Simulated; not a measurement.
## C2H6ClSb, SMILES [CH3][SbH][CH2]Cl: a rigid scan of one bond length, step by step

With the program, Python API.

Run as a notebook:

In [1]:
```python
from dataclasses import dataclass

import dft
import numpy as np
```

In [2]:
```python
@dataclass
class RunConfig:
    basis: str = "def2-SVP"
    functional: str = "pbe"
```

In [3]:
```python
cfg = RunConfig()
```

In [4]:
```python
geometry_ang = [
    ("C", (-0.8328, 1.2744, 0.0526)),
    ("Sb", (1.1601, 0.6848, -0.2892)),
    ("C", (0.7512, -1.3088, 0.4508)),
    ("Cl", (-0.3552, -2.1247, -0.5456)),
    ("H", (-1.0258, 2.3205, -0.4153)),
    ("H", (-1.0841, 1.374, 1.1294)),
    ("H", (-1.555, 0.6092, -0.4365)),
    ("H", (0.8707, 0.2398, -1.9605)),
    ("H", (1.7328, -1.8741, 0.4832)),
    ("H", (0.4212, -1.2462, 1.5339)),
]
geometry = dft.Crystal.molecule()
for symbol, xyz in geometry_ang:
    geometry = geometry.atom(symbol, xyz)
```

In [5]:
```python
symbols = [site.symbol for site in geometry.cartesian_sites]
start = np.array([site.position_ang for site in geometry.cartesian_sites])
axis = (start[3] - start[2]) / np.linalg.norm(start[3] - start[2])
moving = [3]
lengths, energies = [1.44, 1.56, 1.7, 1.87, 2.12, 2.55, 3.06, 3.74], []
for length in lengths:
    xyz = start.copy()
    xyz[moving] += (length - np.linalg.norm(start[3] - start[2])) * axis
    point = dft.Crystal.molecule()
    for symbol, xyz in zip(symbols, xyz):
        point = point.atom(symbol, xyz.tolist())
    base = (
        point.calculation()
        .basis(gaussian=cfg.basis)
        .functional(cfg.functional)
        .spin("collinear")
    )
    data = base.run(threads=1).report
    energies.append(data["free_energy_ev"])
    print(f"r = {length:6.3f} A  E = {energies[-1]:.5f} eV  <S^2> = {abs(data['mean_field']['state']['spin_squared']):.3f}")
```
```text
r =  1.440 A  E = -21215.08530 eV  <S^2> = 0.000
r =  1.560 A  E = -21216.62115 eV  <S^2> = 0.000
r =  1.700 A  E = -21217.31733 eV  <S^2> = 0.000
r =  1.870 A  E = -21217.35812 eV  <S^2> = 0.000
r =  2.120 A  E = -21216.79812 eV  <S^2> = 0.000
r =  2.550 A  E = -21215.59255 eV  <S^2> = 0.000
r =  3.060 A  E = -21214.52067 eV  <S^2> = 0.166
r =  3.740 A  E = -21213.94759 eV  <S^2> = 0.660
```

In [6]:
```python
print("energy above the lowest point (eV):", [round(e - min(energies), 3) for e in energies])
```
```text
energy above the lowest point (eV): [2.273, 0.737, 0.041, 0.0, 0.56, 1.766, 2.837, 3.411]
```

Notes:
- Total energies depend on the basis set; only differences at equal settings carry meaning.
- The rest of the molecule is held rigid at a force-field or estimated start geometry, and the basis set is modest; single-reference methods fail as a bond breaks.
- def2 sets replace the cores of elements past krypton by effective core potentials.
- The expectation value of S² is noticeably off S(S+1) in at least one run, so that state is spin-contaminated.
- Run time: 78 s on 1 thread of Arm Neoverse V2, with other jobs on the host, peak memory 0.31 GiB.

(Lines on the test bed's own set-up are left out of the output.)
